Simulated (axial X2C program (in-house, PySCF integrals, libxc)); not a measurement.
# All-electron X2C curves of RaP

Aim: find the lowest determinant of RaP, scan the bond at several levels and fit the constants, once spin-free and once with spin–orbit coupling.

Method: all-electron X2C, Ra dyall-cv3z, P dyall-v3z; program: an in-house X2C program for linear molecules on PySCF integrals.

All values are calculated.

## Step 1: Input

File task.json:

```json
{"zs": [88, 15], "q": 0, "bas": ["dyall-cv3z", "dyall-v3z"], "levels": ["PBE0", "HF", "B3LYP"], "cc": true, "r0": 2.75, "thr": -2.0, "nmax": 90, "npts": 10, "nst": 2, "ntry": 6}
```

Keys: zs atomic numbers; q charge; bas basis sets; levels methods (HF also brings MP2); cc coupled cluster on or off; r0 starting distance in Å; thr threshold in hartree for freezing inner shells (an s shell follows its p shell); nmax most natural virtual spinors; npts points asked for on the curve; nst determinants followed; ntry starts of the search.

The run is started by

```bash
> python so2c.py task.json out
```

Spin-free means the one-electron spin-free X2C Hamiltonian; two-component (2c) means X2C with spin–orbit coupling and atomic mean-field two-electron Coulomb and Gaunt terms. Basis: Ra dyall-cv3z contracted to [15s17p11d7f1g], P dyall-v3z contracted to [8s7p2d1f]; Gaussian nuclei, density fitting. Masses: Ra 226.025 u, P 30.974 u.

Notation: σ, π±, δ± give the projection m of an orbital's angular momentum (0, ±1, ±2), α and β its spin, Λ and M_S the sums; ω is the projection of a spinor's total angular momentum and Ω the sum. Logs are in hartree.

The results follow Hamiltonian by Hamiltonian and level by level.

## Step 2: Which state to follow

PBE0 moves the distance from 2.750 Å to 2.825 Å and compares determinants there.

Spin-free determinants:

```
ΔE (eV)             state                                  open shells
   0.00  M_S = 1/2, Λ = 1          beyond closed shells: π+α, π+β, π-α
   0.29  M_S = 3/2, Λ = 0           beyond closed shells: σα, π+α, π-α
   0.33  M_S = 1/2, Λ = 0           beyond closed shells: σβ, π+α, π-α
   0.41  M_S = 1/2, Λ = 0                     beyond closed shells: σα
   0.53  M_S = 3/2, Λ = 1  beyond closed shells: 2 × σα, π+α, π+β, π-α
   0.82  M_S = 1/2, Λ = 1  beyond closed shells: 2 × σα, π+α, π+β, π-β
   1.25  M_S = 1/2, Λ = 2           beyond closed shells: σα, π+α, π+β
```

Two-component determinants:

```csv
ΔE (eV),state,open shells
0.00,Ω = 3/2,unpaired: ω = 3/2
0.06,Ω = 1/2,unpaired: ω = 1/2
0.35,Ω = 1/2,"unpaired: 2 × ω = -1/2, ω = 3/2"
0.53,Ω = 5/2,"unpaired: 2 × ω = 1/2, ω = 3/2"
0.88,Ω = 3/2,unpaired: 3 × ω = 1/2
1.22,Ω = 1/2,unpaired: ω = 1/2
1.97,Ω = 5/2,"unpaired: ω = -1/2, 2 × ω = 3/2"
```

## Step 3: PBE0, spin-free

State followed: M_S = 1/2, Λ = 1 (beyond closed shells: π+α, π+β, π-α). The scan is laid around 2.825 Å, a first estimate of the minimum, and this SCF restarts from the orbitals of the search.

The SCF at the reference distance of 2.825 Å:

```text
spin-free X2C-1e  PBE0
basis functions 225  fitting functions 1230  grid points 5086
iter        total energy     max residual
   1     -25323.585053413     3.32e-05
   2     -25323.585053437     2.17e-05
   3     -25323.585053451     1.79e-05
   4     -25323.585053453     1.21e-05
converged
one-electron -34961.37836341  Coulomb 9861.36456162  exact exchange -115.91448625  xc functional -354.91832945  nuclear repulsion 247.26156404
```

Along the bond, energies from the lowest point:

```csv
R (Å),E (eV),μ (D),HOMO (eV),LUMO (eV),iterations
2.571,0.3140,-7.64,-3.91,-2.24,20
2.655,0.1257,-8.00,-3.96,-2.13,18
2.740,0.0284,-8.22,-3.95,-2.06,16
2.825,0.0000,-8.31,-3.88,-2.01,4
2.924,0.0287,-8.27,-3.84,-2.06,16
3.023,0.1028,-8.20,-3.82,-2.12,15
3.150,0.2390,-8.16,-3.78,-2.20,15
```

Dipoles are positive if P is the positive end.

Outer orbitals at the reference distance:

| symmetry | occupied | ε (eV) | atomic character |
| --- | --- | --- | --- |
| σα | yes | -18.22 | 90% Ra p, 5% P s, 3% P p |
| π+β | yes | -18.12 | 100% Ra p |
| π-α | yes | -18.11 | 100% Ra p |
| π+α | yes | -18.11 | 100% Ra p |
| π-β | yes | -18.09 | 100% Ra p |
| σβ | yes | -18.07 | 93% Ra p, 3% P s, 2% P p |
| σα | yes | -13.23 | 72% P s, 11% Ra p, 8% Ra d |
| σβ | yes | -11.87 | 74% P s, 9% Ra p, 9% Ra d |
| σα | yes | -4.85 | 73% P p, 12% Ra s, 9% Ra d |
| π-α | yes | -4.82 | 78% P p, 15% Ra d, 4% Ra f |
| π+α | yes | -4.82 | 78% P p, 15% Ra d, 4% Ra f |
| σβ | yes | -4.02 | 46% P p, 40% Ra s, 8% Ra p |
| π+β | yes | -3.88 | 71% P p, 21% Ra d, 4% Ra f |
| π-β | no | -2.01 | 64% P p, 29% Ra d, 4% Ra p |
| σα | no | -2.00 | 73% Ra s, 13% Ra d, 8% Ra p |
| σβ | no | -1.97 | 44% Ra s, 26% P p, 21% Ra d |
| π+β | no | -0.75 | 76% Ra p, 23% Ra d |

PBE0 fields in the half plane through the axis: z from -2.4 to 5.1 Å across, distance from the axis 0.15 to 2.25 Å upwards; Ra lies at z = 0 and P at z = 2.825 Å; the ELF is damped to zero where the density is low.

log10 density (e/bohr³). Ten even steps from '0' (-4.07 ) to '9' (2.04 ):
```
01111111111112222221111000
11112222222222222222221100
11222233333222333333222110
12223334443333333333332211
22233445544433444444433211
22334455555444444544443221
22334556765544445555443321
22344568986544456875543321
```

ELF. Ten even steps from ' ' (0.00 ) to '@' (0.90 ):
```
..::--::..              ..--====------::::..        
--====::....            ..==++++++++++==----::..    
++++==::::::::--::::..  ..==**########****++--::    
**++==----==++**##**--....==##%%%%%%%%%%%%##++--::  
##++==--==**##%%##%%##--::==##%%@@@@@@@@@@%%##++--..
##++====**##**======**++::==%%@@%%****@@@@@@%%##==::
##++==++##**--**##**==**--==%%%%......::@@@@@@##++::
##++==**##++====**====++--==%%++::@@@@..%%@@@@%%**--
```

Re = 2.826 Å, ωe = 261.8 cm⁻¹, ωexe = 1.13 cm⁻¹, Be = 0.07747 cm⁻¹, De = 1.31 eV, μ = -8.31 D. ⟨S²⟩ = 0.93 against 0.75 for a pure state, so this determinant mixes spins.

## Step 4: HF, spin-free

Output at 2.825 Å:

```text
spin-free X2C-1e  HF
basis functions 225  fitting functions 1230  grid points 5086
iter        total energy     max residual
   1     -25316.410182756     7.74e-01
   2     -25316.448360018     1.21e-02
   3     -25316.453058392     5.53e-02
   4     -25316.461256944     1.25e-01
   5     -25316.465054567     8.48e-02
   6     -25316.469181513     4.16e-02
   7     -25316.469612417     1.23e-02
   8     -25316.469811130     7.78e-03
   9     -25316.469855493     3.92e-03
  10     -25316.469869671     5.50e-04
  11     -25316.469871318     3.97e-04
  12     -25316.469871823     3.29e-04
  13     -25316.469871988     3.42e-05
  14     -25316.469872031     4.24e-05
  15     -25316.469872039     2.43e-05
  16     -25316.469872041     2.32e-06
converged
one-electron -34957.48227961  Coulomb 9857.53797263  exact exchange -463.78712910  xc functional 0.00000000  nuclear repulsion 247.26156404
```

No constants are quoted: too few points lie around the minimum for a second fit to confirm the first.

## Step 5: B3LYP, spin-free

Output at 2.825 Å:

```text
spin-free X2C-1e  B3LYP
basis functions 225  fitting functions 1230  grid points 5086
iter        total energy     max residual
   1     -25324.271409474     2.22e-01
   2     -25324.273370087     1.79e-03
   3     -25324.273419210     1.63e-02
   4     -25324.273485970     3.36e-03
   5     -25324.273492000     1.18e-03
   6     -25324.273495255     1.15e-03
   7     -25324.273496660     4.04e-04
   8     -25324.273497701     2.01e-04
   9     -25324.273498826     4.82e-04
  10     -25324.273499048     1.80e-04
  11     -25324.273499075     1.93e-05
  12     -25324.273499076     1.47e-06
converged
one-electron -34961.04824789  Coulomb 9861.01985054  exact exchange -92.72584502  xc functional -378.78082074  nuclear repulsion 247.26156404
```

Re = 2.870 Å, ωe = 248.8 cm⁻¹, ωexe = 0.998 cm⁻¹, Be = 0.07511 cm⁻¹, De = 1.21 eV, μ = -8.14 D. ⟨S²⟩ = 0.92 against 0.75 for a pure state, so this determinant mixes spins.

## Step 6: MP2, spin-free

Correlated methods: 15 electrons correlated (frozen shells, counted by type: Ra 5 s, 4 p, 3 d, 1 f; P 2 s, 1 p), 271 virtual spinors in MP2.

Output of the correlated part at 2.825 Å:

```text
correlated 15  virtual 271  natural virtual 90  E(MP2) -0.290339819  MP2 remainder -0.017686411
iter   CCSD correlation   residual
   1     -0.294447635   1.22e-01
   2     -0.302547185   5.01e-02
   3     -0.303973100   3.07e-02
   4     -0.304685148   2.22e-02
   5     -0.305242328   1.34e-02
   6     -0.305432769   6.20e-03
   7     -0.305509625   2.54e-03
   8     -0.305504031   9.02e-04
   9     -0.305504981   3.36e-04
  10     -0.305506139   1.28e-04
  11     -0.305506786   5.06e-05
  12     -0.305507113   2.06e-05
  13     -0.305507248   9.27e-06
  14     -0.305507352   4.10e-06
  15     -0.305507393   1.71e-06
  16     -0.305507418   7.75e-07
  17     -0.305507428   3.65e-07
(T) -0.012742380  T1 0.0589  D1 0.2188  max T2 0.050
```

T1 in the output is the amplitude norm over the root of the electron number; divide by √2 for the Lee–Taylor value.

Coupled cluster ran at too few distances for a curve.

MP2: No constants are quoted: the reference is strongly spin-contaminated.

## Step 7: A higher determinant, spin-free

State: M_S = 3/2, Λ = 0 (beyond closed shells: σα, π+α, π-α).

Output at the reference distance:

```text
spin-free X2C-1e  PBE0
basis functions 225  fitting functions 1230  grid points 5086
iter        total energy     max residual
   1     -25323.574372346     5.70e-05
   2     -25323.574372358     5.17e-05
   3     -25323.574372368     2.38e-06
converged
one-electron -34961.32780445  Coulomb 9861.34067778  exact exchange -115.92719643  xc functional -354.92161331  nuclear repulsion 247.26156404
```

```csv
R (Å),E above the lowest PBE0 point (eV)
2.571,1.150
2.655,0.764
2.740,0.485
2.825,0.291
2.924,0.148
3.023,0.074
3.150,0.054
```

No constants are quoted: the lowest point is the long end of the scan.

## Step 8: The spin-free curves together

Energy (eV) from each level's lowest point:

```csv
R (Å),PBE0,HF,MP2,B3LYP
2.571,0.314,0.878,0.565,0.400
2.655,0.126,0.544,0.309,0.181
2.740,0.028,0.308,0.142,0.055
2.825,0.000,0.150,0.045,0.000
2.924,0.029,0.043,0.000,0.002
3.023,0.103,0.000,0.011,0.053
3.150,0.239,0.014,0.082,0.166
```

## Step 9: PBE0, 2c

State followed: Ω = 3/2 (unpaired: ω = 3/2). The scan is laid around 2.825 Å, a first estimate of the minimum, and this SCF restarts from the orbitals of the search.

The SCF at the reference distance of 2.825 Å:

```text
two-component X2C + atomic mean field  PBE0
basis functions 225  fitting functions 1230  grid points 5086
iter        total energy     max residual
   1     -25341.307233603     7.04e-05
   2     -25341.307233604     5.04e-06
converged
one-electron -34951.83504789  Coulomb 9860.44933863  exact exchange -115.94916849  xc functional -355.16531649  nuclear repulsion 247.26156404  atomic mean-field constant -26.06860339
```

Along the bond, energies from the lowest point:

```csv
R (Å),E (eV),μ (D),HOMO (eV),LUMO (eV),iterations
2.571,0.2950,-7.60,-3.94,-2.22,21
2.655,0.1135,-7.97,-3.98,-2.12,18
2.740,0.0227,-8.20,-3.99,-2.04,15
2.825,0.0000,-8.29,-3.92,-2.02,2
2.924,0.0348,-8.26,-3.88,-2.08,18
3.023,0.1142,-8.18,-3.85,-2.14,17
3.150,0.2560,-8.14,-3.81,-2.22,18
```

Dipoles are positive if P is the positive end.

Outer spinors at the reference distance:

```
   ω  occupied  ε (eV)             atomic character     λ mixture
 1/2       yes  -22.10                     98% Ra p  67% π, 33% σ
-1/2       yes  -22.07                     99% Ra p  68% π, 32% σ
 1/2       yes  -16.72     88% Ra p, 8% P s, 2% P p  69% σ, 31% π
-1/2       yes  -16.55     92% Ra p, 4% P s, 2% P p  69% σ, 31% π
 3/2       yes  -16.46                     99% Ra p        100% π
-3/2       yes  -16.45                    100% Ra p        100% π
 1/2       yes  -13.15   69% P s, 15% Ra p, 8% Ra d   98% σ, 2% π
-1/2       yes  -11.85   72% P s, 10% Ra p, 9% Ra d   99% σ, 1% π
 1/2       yes   -4.86   73% P p, 12% Ra s, 9% Ra d        100% σ
-1/2       yes   -4.86   78% P p, 14% Ra d, 4% Ra f        100% π
 3/2       yes   -4.80   78% P p, 15% Ra d, 4% Ra f        100% π
-1/2       yes   -4.04   46% P p, 40% Ra s, 7% Ra p        100% σ
 1/2       yes   -3.92   70% P p, 21% Ra d, 4% Ra p   99% π, 1% σ
 1/2        no   -2.02  72% Ra s, 13% Ra d, 9% Ra p   99% σ, 1% π
-1/2        no   -2.00  44% Ra s, 26% P p, 21% Ra d   99% σ, 1% π
-3/2        no   -2.00   64% P p, 30% Ra d, 4% Ra p        100% π
 1/2        no   -0.89           72% Ra p, 27% Ra d   92% π, 8% σ
```

PBE0 fields in the half plane through the axis: z from -2.4 to 5.1 Å across, distance from the axis 0.15 to 2.25 Å upwards; Ra lies at z = 0 and P at z = 2.825 Å; the ELF is damped to zero where the density is low.

log10 density (e/bohr³). Ten even steps from ' ' (-4.07 ) to '@' (2.04 ):
```
  ........................::::::::::::........      
........::::::::::::::::::::::::::::::::::::....    
....::::::::----------::::::------------::::::....  
..::::::------======------------------------::::....
::::::----====++++======----==============----::....
::::----====++++++++++============++========--::::..
::::----==++++**##**++++========++++++++====----::..
::::--====++**%%@@%%**++======++**%%##++++==----::..
```

ELF. Ten even steps from '0' (0.00 ) to '9' (0.90 ):
```
12321000000013443332210000
34421100000014555554331000
55422222221014677776653200
65433456763114788888875420
75434677776324789999987531
75446764446524898669998742
75457646764534881112999752
75557544644534852991899863
```

Re = 2.817 Å, ωe = 265.3 cm⁻¹, ωexe = 1.16 cm⁻¹, Be = 0.07799 cm⁻¹, De = 1.36 eV, μ = -8.29 D.

## Step 10: HF, 2c

The SCF at the reference distance of 2.825 Å:

```text
two-component X2C + atomic mean field  HF
basis functions 225  fitting functions 1230  grid points 5086
iter        total energy     max residual
   1     -25333.989422590     1.28e+00
   2     -25334.027692011     1.16e-02
   3     -25334.032152037     8.68e-02
   4     -25334.040191882     1.97e-01
   5     -25334.044120081     1.34e-01
   6     -25334.048576423     7.27e-02
   7     -25334.049066370     2.18e-02
   8     -25334.049286699     1.61e-02
   9     -25334.049338280     6.89e-03
  10     -25334.049353843     3.23e-04
  11     -25334.049355411     6.66e-04
  12     -25334.049355890     4.33e-04
  13     -25334.049356069     4.25e-05
  14     -25334.049356142     1.25e-04
  15     -25334.049356173     6.69e-05
  16     -25334.049356189     1.98e-05
  17     -25334.049356201     4.20e-05
  18     -25334.049356209     3.70e-05
  19     -25334.049356212     1.22e-05
  20     -25334.049356213     2.75e-06
converged
one-electron -34947.99653638  Coulomb 9856.67865140  exact exchange -463.92443188  xc functional 0.00000000  nuclear repulsion 247.26156404  atomic mean-field constant -26.06860339
```

No constants are quoted: too few points lie around the minimum for a second fit to confirm the first.

## Step 11: B3LYP, 2c

Output at 2.825 Å:

```text
two-component X2C + atomic mean field  B3LYP
basis functions 225  fitting functions 1230  grid points 5086
iter        total energy     max residual
   1     -25342.017053352     2.19e-01
   2     -25342.018995093     1.56e-03
   3     -25342.019045392     1.62e-02
   4     -25342.019113756     3.33e-03
   5     -25342.019114320     2.18e-03
   6     -25342.019123869     1.87e-03
   7     -25342.019126234     5.15e-04
   8     -25342.019128171     5.57e-04
   9     -25342.019130810     1.63e-04
  10     -25342.019131012     8.54e-05
  11     -25342.019131070     2.78e-05
  12     -25342.019131110     2.32e-05
  13     -25342.019131128     2.31e-05
  14     -25342.019131134     8.24e-06
converged
one-electron -34951.49873573  Coulomb 9860.09884534  exact exchange -92.75365935  xc functional -379.05854203  nuclear repulsion 247.26156404  atomic mean-field constant -26.06860339
```

Re = 2.860 Å, ωe = 251.9 cm⁻¹, ωexe = 1.03 cm⁻¹, Be = 0.07564 cm⁻¹, De = 1.26 eV, μ = -8.11 D.

## Step 12: MP2, 2c

Correlated methods: 15 electrons correlated (frozen shells, counted by type: Ra 5 s, 4 p, 3 d, 1 f; P 2 s, 1 p), 271 virtual spinors in MP2.

Output of the correlated part at 2.825 Å:

```text
correlated 15  virtual 271  natural virtual 90  E(MP2) -0.287447135  MP2 remainder -0.018003724
iter   CCSD correlation   residual
   1     -0.291108787   1.21e-01
   2     -0.299071495   4.96e-02
   3     -0.300455043   3.04e-02
   4     -0.301158997   2.20e-02
   5     -0.301713733   1.33e-02
   6     -0.301898014   6.09e-03
   7     -0.301972809   2.54e-03
   8     -0.301967049   9.13e-04
   9     -0.301968005   3.52e-04
  10     -0.301969173   1.58e-04
  11     -0.301969836   9.15e-05
  12     -0.301970112   6.43e-05
  13     -0.301970176   4.64e-05
  14     -0.301970388   2.82e-05
  15     -0.301970499   1.37e-05
  16     -0.301970606   6.31e-06
  17     -0.301970622   2.98e-06
(T) -0.012447012  T1 0.0585  D1 0.2171  max T2 0.050
```

Coupled cluster ran at too few distances for a curve.

MP2: No constants are quoted: the reference is strongly spin-contaminated.

## Step 13: A higher determinant, 2c

State: Ω = 1/2 (unpaired: ω = 1/2).

Output at the reference distance:

```text
two-component X2C + atomic mean field  PBE0
basis functions 225  fitting functions 1230  grid points 5086
iter        total energy     max residual
   1     -25341.304988497     9.61e-05
   2     -25341.304988502     9.22e-06
converged
one-electron -34951.82292387  Coulomb 9860.44031262  exact exchange -115.94944416  xc functional -355.16589373  nuclear repulsion 247.26156404  atomic mean-field constant -26.06860339
```

```csv
R (Å),E above the lowest PBE0 point (eV)
2.571,0.230
2.655,0.182
2.740,0.088
2.825,0.061
2.924,0.092
3.023,0.168
3.150,0.306
```

No constants are quoted: the dipole of the solution jumps along the scan, a sign of a change of state.

## Step 14: The 2c curves together

Energy (eV) from each level's lowest point:

```csv
R (Å),PBE0,HF,MP2,B3LYP
2.571,0.295,0.848,0.541,0.381
2.655,0.114,0.522,0.292,0.169
2.740,0.023,0.292,0.131,0.049
2.825,0.000,0.140,0.039,0.000
2.924,0.035,0.038,0.000,0.008
3.023,0.114,0.000,0.015,0.064
3.150,0.256,0.018,0.092,0.183
```

Time for the job: 3.5 min (1 thread of INTEL XEON PLATINUM 8581C at 2.10GHz (Emerald Rapids), shared host); peak memory 1 GiB.

## Step 15: Constants

Lowest determinant found, spin-free: M_S = 1/2, Λ = 1 (beyond closed shells: π+α, π+β, π-α).

Lowest determinant found, 2c: Ω = 3/2 (unpaired: ω = 3/2).

```csv
Hamiltonian,level,Re (Å),ωe (cm⁻¹),De (eV),μ (D)
spin-free,PBE0,2.826,261.8,1.31,-8.31
spin-free,B3LYP,2.870,248.8,1.21,-8.14
2c,PBE0,2.817,265.3,1.36,-8.29
2c,B3LYP,2.860,251.9,1.26,-8.11
```

Dipoles are positive if P is the positive end. No constants: spin-free HF (too few points lie around the minimum for a second fit to confirm the first); spin-free MP2 (the reference is strongly spin-contaminated); 2c HF (too few points lie around the minimum for a second fit to confirm the first); 2c MP2 (the reference is strongly spin-contaminated). Spin-free ⟨S²⟩ is off its pure value at PBE0 0.93, B3LYP 0.92.

Time per point (s) on 1 thread of INTEL XEON PLATINUM 8581C at 2.10GHz (Emerald Rapids), shared host (2c runs); the times are rough: PBE0 2.1, B3LYP 2.4.

What this shows: At PBE0, going from spin-free to two-component changes Re by -9 mÅ, ωe by +1.3 % and De by +0.05 eV; the spin-free picture holds up (part of it comes from the scalar share of the two-electron terms). It costs about 1.5 times the time.

De refers to Ra + P. Each curve is one determinant whose occupation by symmetry is held fixed; it was picked as the lowest of a PBE0 search that is not exhaustive. De is counted from the lowest determinant-based energies of the atoms at the same level, without counterpoise correction. Density functionals use the spin component along the axis (collinear). The spin-free determinant is spin-contaminated at some levels.
